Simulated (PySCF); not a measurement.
# C₂HBrO: NMR shieldings, part 2 of 2

PySCF 2.14.0. Atoms count from 0. The steps go on from the part before.

## (5) NMR shieldings: B3LYP/pcJ-1 Br:dyall-v2z (B3LYP), spin–orbit

The job: settings as JSON, then the geometry in Å.

```
{"job": {"kind": "hnmr", "xc": "B3LYP", "basis": {"default": "pcJ-1", "Br": "dyall-v2z"}, "rel": "so"}, "charge": 0, "multiplicity": 1}
O      2.001380    -0.350553    -0.003306
C      0.874252    -0.077232    -0.005304
C     -0.406899     0.234615    -0.007786
Br    -1.708762    -1.117443    -0.013112
H     -0.726545     1.276588    -0.008414
```

Method: B3LYP/pcJ-1 Br:dyall-v2z GIAO NMR shielding, X2C with spin-orbit coupling, screened-nuclear two-electron part, Gaussian nuclei, gas phase.

Log:

```text
spin-free SCF
coarse grid: 25344 points
cycle   1  E = -2758.3410560562  dE =  5.569e-01  |g| = 6.808e-01  |ddm| = 2.277e+00
cycle   2  E = -2757.9096248824  dE =  4.314e-01  |g| = 1.661e+00  |ddm| = 1.334e+00
cycle   3  E = -2758.4153969490  dE = -5.058e-01  |g| = 1.780e-01  |ddm| = 1.042e+00
cycle   4  E = -2758.4208020275  dE = -5.405e-03  |g| = 1.047e-01  |ddm| = 2.004e-01
cycle   5  E = -2758.4234079969  dE = -2.606e-03  |g| = 1.255e-02  |ddm| = 8.001e-02
cycle   6  E = -2758.4234414884  dE = -3.349e-05  |g| = 3.125e-03  |ddm| = 1.444e-02
cycle   7  E = -2758.4234429297  dE = -1.441e-06  |g| = 1.202e-03  |ddm| = 3.124e-03
final grid: 52072 points
cycle   8  E = -2758.4235370886  dE =  3.296e-07  |g| = 1.901e-03  |ddm| = 1.975e-03
cycle   9  E = -2758.4235351404  dE =  1.948e-06  |g| = 3.778e-03  |ddm| = 3.438e-03
cycle  10  E = -2758.4235375330  dE = -2.393e-06  |g| = 6.849e-04  |ddm| = 2.463e-03
cycle  11  E = -2758.4235376039  dE = -7.085e-08  |g| = 2.327e-05  |ddm| = 4.074e-04
cycle  12  E = -2758.4235376040  dE = -1.141e-10  |g| = 8.935e-06  |ddm| = 2.941e-05
converged SCF energy = -2758.4235376040
two-component SCF
cycle   1  E = -2758.3566600178  dE = -2.758e+03  |FDS-SDF| = 2.195e+01
cycle   2  E = -2758.5017054303  dE = -1.450e-01  |FDS-SDF| = 7.796e-02
cycle   3  E = -2758.5018262996  dE = -1.209e-04  |FDS-SDF| = 3.678e-03
cycle   4  E = -2758.5018396102  dE = -1.331e-05  |FDS-SDF| = 2.160e-03
cycle   5  E = -2758.5018417763  dE = -2.166e-06  |FDS-SDF| = 1.029e-03
cycle   6  E = -2758.5018431784  dE = -1.402e-06  |FDS-SDF| = 4.301e-04
cycle   7  E = -2758.5018432872  dE = -1.088e-07  |FDS-SDF| = 3.037e-04
cycle   8  E = -2758.5018433568  dE = -6.956e-08  |FDS-SDF| = 8.403e-05
cycle   9  E = -2758.5018433694  dE = -1.262e-08  |FDS-SDF| = 4.539e-05
converged, E = -2758.5018433694

Field gradients (au) and densities at the nuclei (bohr^-3)
atom        Vxx        Vyy        Vzz        centre      nuclear mean
  0 O      0.2928     0.8645    -1.1573        311.606        311.595
  1 C     -0.0783    -0.4649     0.5432        126.399        126.397
  2 C      0.0028     0.4035    -0.4063        125.800        125.798
  3 Br    -4.6490    -5.0351     9.6841      40821.994      40762.048
  4 H     -0.1228    -0.1791     0.3019          0.465          0.465
without picture change
  3 Br                          10.0102                     66251.320

Core orbital energies (eV)
atom   shell        mean    spread
  3 Br 1s       -13353.385   0.000
  3 Br 2s        -1749.936   0.000
  3 Br 3s         -245.260   0.000
  3 Br 4s          -22.429   0.000
  3 Br 2p1/2     -1574.719   0.000
  3 Br 2p3/2     -1527.416   0.085
  3 Br 3p1/2      -184.074   0.000
  3 Br 3p3/2      -177.146   0.278
  3 Br 3d3/2       -70.956   0.303
  3 Br 3d5/2       -69.864   0.411

Shielding tensors (ppm)
atom      isotropic    diamagn.    paramagn.     s11        s22        s33       span
  0 O       -82.03      400.12     -482.15    -232.56    -158.28     144.74     377.30
  1 C       -26.31      257.86     -284.18     -98.95     -62.09      82.10     181.05
  2 C       168.27      253.76      -85.48     150.99     169.16     184.67      33.68
  3 Br     2747.62     2984.79     -237.16    2451.27    2690.76    3100.84     649.57
  4 H        27.77       28.21       -0.44      21.55      24.63      37.12      15.57
```

It took 49 s on 1 thread of Intel Xeon Platinum 8259CL at 2.50GHz, shared host; peak memory 1.1 GiB.

Key values:

```csv
quantity,value
energy from spin-orbit coupling,-0.0783 Eh
```

## (6) NMR shieldings: BHandHLYP/pcJ-1 Br:dyall-v2z (BHandHLYP), spin–orbit

The job: settings as JSON, then the geometry in Å.

```
{"job": {"kind": "hnmr", "xc": "BHandHLYP", "basis": {"default": "pcJ-1", "Br": "dyall-v2z"}, "rel": "so"}, "charge": 0, "multiplicity": 1}
O      2.001380    -0.350553    -0.003306
C      0.874252    -0.077232    -0.005304
C     -0.406899     0.234615    -0.007786
Br    -1.708762    -1.117443    -0.013112
H     -0.726545     1.276588    -0.008414
```

Method: BHandHLYP/pcJ-1 Br:dyall-v2z GIAO NMR shielding, X2C with spin-orbit coupling, screened-nuclear two-electron part, Gaussian nuclei, gas phase.

Log:

```text
spin-free SCF
coarse grid: 25344 points
cycle   1  E = -2758.1769428977  dE =  6.392e-01  |g| = 6.508e-01  |ddm| = 2.228e+00
cycle   2  E = -2758.0333394041  dE =  1.436e-01  |g| = 1.119e+00  |ddm| = 1.004e+00
cycle   3  E = -2758.2597402316  dE = -2.264e-01  |g| = 7.630e-02  |ddm| = 6.579e-01
cycle   4  E = -2758.2607127029  dE = -9.725e-04  |g| = 4.445e-02  |ddm| = 8.720e-02
cycle   5  E = -2758.2611870426  dE = -4.743e-04  |g| = 8.200e-03  |ddm| = 3.868e-02
cycle   6  E = -2758.2612026096  dE = -1.557e-05  |g| = 2.526e-03  |ddm| = 8.132e-03
cycle   7  E = -2758.2612051795  dE = -2.570e-06  |g| = 1.150e-03  |ddm| = 3.718e-03
final grid: 52072 points
cycle   8  E = -2758.2612699585  dE = -2.624e-07  |g| = 1.030e-03  |ddm| = 1.643e-03
cycle   9  E = -2758.2612699784  dE = -1.981e-08  |g| = 1.126e-03  |ddm| = 1.451e-03
cycle  10  E = -2758.2612701776  dE = -1.993e-07  |g| = 7.811e-05  |ddm| = 7.018e-04
cycle  11  E = -2758.2612701811  dE = -3.489e-09  |g| = 7.027e-05  |ddm| = 1.551e-04
converged SCF energy = -2758.2612701811
two-component SCF
cycle   1  E = -2758.1945160104  dE = -2.758e+03  |FDS-SDF| = 2.192e+01
cycle   2  E = -2758.3388219199  dE = -1.443e-01  |FDS-SDF| = 1.884e-01
cycle   3  E = -2758.3391998960  dE = -3.780e-04  |FDS-SDF| = 1.095e-02
cycle   4  E = -2758.3392475176  dE = -4.762e-05  |FDS-SDF| = 3.708e-03
cycle   5  E = -2758.3392665254  dE = -1.901e-05  |FDS-SDF| = 2.146e-03
cycle   6  E = -2758.3392720279  dE = -5.503e-06  |FDS-SDF| = 1.089e-03
cycle   7  E = -2758.3392743319  dE = -2.304e-06  |FDS-SDF| = 3.822e-04
cycle   8  E = -2758.3392746469  dE = -3.150e-07  |FDS-SDF| = 3.058e-04
cycle   9  E = -2758.3392748174  dE = -1.705e-07  |FDS-SDF| = 1.403e-04
cycle  10  E = -2758.3392748787  dE = -6.137e-08  |FDS-SDF| = 3.410e-05
cycle  11  E = -2758.3392748803  dE = -1.519e-09  |FDS-SDF| = 1.714e-05
converged, E = -2758.3392748803

Field gradients (au) and densities at the nuclei (bohr^-3)
atom        Vxx        Vyy        Vzz        centre      nuclear mean
  0 O      0.3181     0.8929    -1.2110        311.262        311.252
  1 C     -0.0213    -0.5387     0.5600        126.236        126.234
  2 C     -0.0075    -0.3890     0.3964        125.587        125.584
  3 Br    -4.6862    -5.1000     9.7862      40794.903      40735.176
  4 H     -0.1213    -0.1793     0.3006          0.457          0.457
without picture change
  3 Br                          10.1181                     66197.304

Core orbital energies (eV)
atom   shell        mean    spread
  3 Br 1s       -13431.189   0.000
  3 Br 2s        -1778.622   0.000
  3 Br 3s         -257.471   0.000
  3 Br 4s          -24.944   0.000
  3 Br 2p1/2     -1598.603   0.000
  3 Br 2p3/2     -1550.894   0.065
  3 Br 3p1/2      -194.060   0.000
  3 Br 3p3/2      -186.974   0.241
  3 Br 3d3/2       -76.928   0.302
  3 Br 3d5/2       -75.798   0.408

Shielding tensors (ppm)
atom      isotropic    diamagn.    paramagn.     s11        s22        s33       span
  0 O       -79.35      399.42     -478.77    -237.61    -157.86     157.42     395.04
  1 C       -20.42      257.80     -278.22     -98.85     -63.15     100.73     199.58
  2 C       174.76      253.28      -78.52     157.95     173.22     193.10      35.15
  3 Br     2837.52     2984.68     -147.16    2545.15    2808.12    3159.28     614.13
  4 H        27.64       28.00       -0.35      21.47      24.66      36.79      15.32
```

It took 58 s on 1 thread of Intel Xeon Platinum 8259CL at 2.50GHz, shared host; peak memory 1.1 GiB.

Key values:

```csv
quantity,value
energy from spin-orbit coupling,-0.0780 Eh
```

## (7) Shieldings side by side

```csv
run,Br3,O0,C1,C2,H4,time
"step 3, PBE/pcJ-1 Br:dyall-v2z (PBE), spin–orbit",2712.9,-78.9,-24.3,167.6,27.7,28 s
"step 4, KT2/pcJ-1 Br:dyall-v2z (KT2), spin–orbit",2743.6,-54.5,-8.0,176.7,27.7,21 s
"step 5, B3LYP/pcJ-1 Br:dyall-v2z (B3LYP), spin–orbit",2747.6,-82.0,-26.3,168.3,27.8,49 s
"step 6, BHandHLYP/pcJ-1 Br:dyall-v2z (BHandHLYP), spin–orbit",2837.5,-79.3,-20.4,174.8,27.6,58 s
```

## (8) Results

This closing draws on all 2 parts.

```
                                                                                      quantity                                                  value
                                                                                   point group                                                     Cs
                                                          rotational constants (main isotopes)                                  31.97, 2.06, 1.94 GHz
            energy from spin-orbit coupling (step 3, PBE/pcJ-1 Br:dyall-v2z (PBE), spin–orbit)                                             -0.0783 Eh
                                 shieldings (step 3, PBE/pcJ-1 Br:dyall-v2z (PBE), spin–orbit)  O0 -78.9, C1 -24.3, C2 167.6, Br3 2712.9, H4 27.7 ppm
                                                         surface potential, least and greatest                                     -0.60 V and 1.56 V
            energy from spin-orbit coupling (step 4, KT2/pcJ-1 Br:dyall-v2z (KT2), spin–orbit)                                             -0.0784 Eh
                                 shieldings (step 4, KT2/pcJ-1 Br:dyall-v2z (KT2), spin–orbit)   O0 -54.5, C1 -8.0, C2 176.7, Br3 2743.6, H4 27.7 ppm
        energy from spin-orbit coupling (step 5, B3LYP/pcJ-1 Br:dyall-v2z (B3LYP), spin–orbit)                                             -0.0783 Eh
                             shieldings (step 5, B3LYP/pcJ-1 Br:dyall-v2z (B3LYP), spin–orbit)  O0 -82.0, C1 -26.3, C2 168.3, Br3 2747.6, H4 27.8 ppm
energy from spin-orbit coupling (step 6, BHandHLYP/pcJ-1 Br:dyall-v2z (BHandHLYP), spin–orbit)                                             -0.0780 Eh
                     shieldings (step 6, BHandHLYP/pcJ-1 Br:dyall-v2z (BHandHLYP), spin–orbit)  O0 -79.3, C1 -20.4, C2 174.8, Br3 2837.5, H4 27.6 ppm
```

**Reading.** Over 5 steps the energy fell by 0.070 eV; of the close pairs, O0–C1 changed most, 1.190 to 1.160 Å. No frequency check was run at this level, so the end point may be a saddle. In step 3, Br3 has the widest tensor, 621 ppm. At PBE/dyall-v2z+pcJ-1, counted by nearest atom on the grid, the HOMO lies on Br3 33 %; C2 30 %, the LUMO on C1 36 %; Br3 28 %. Br3 moves most between the runs, by 125 ppm; the labels say what changes from run to run.
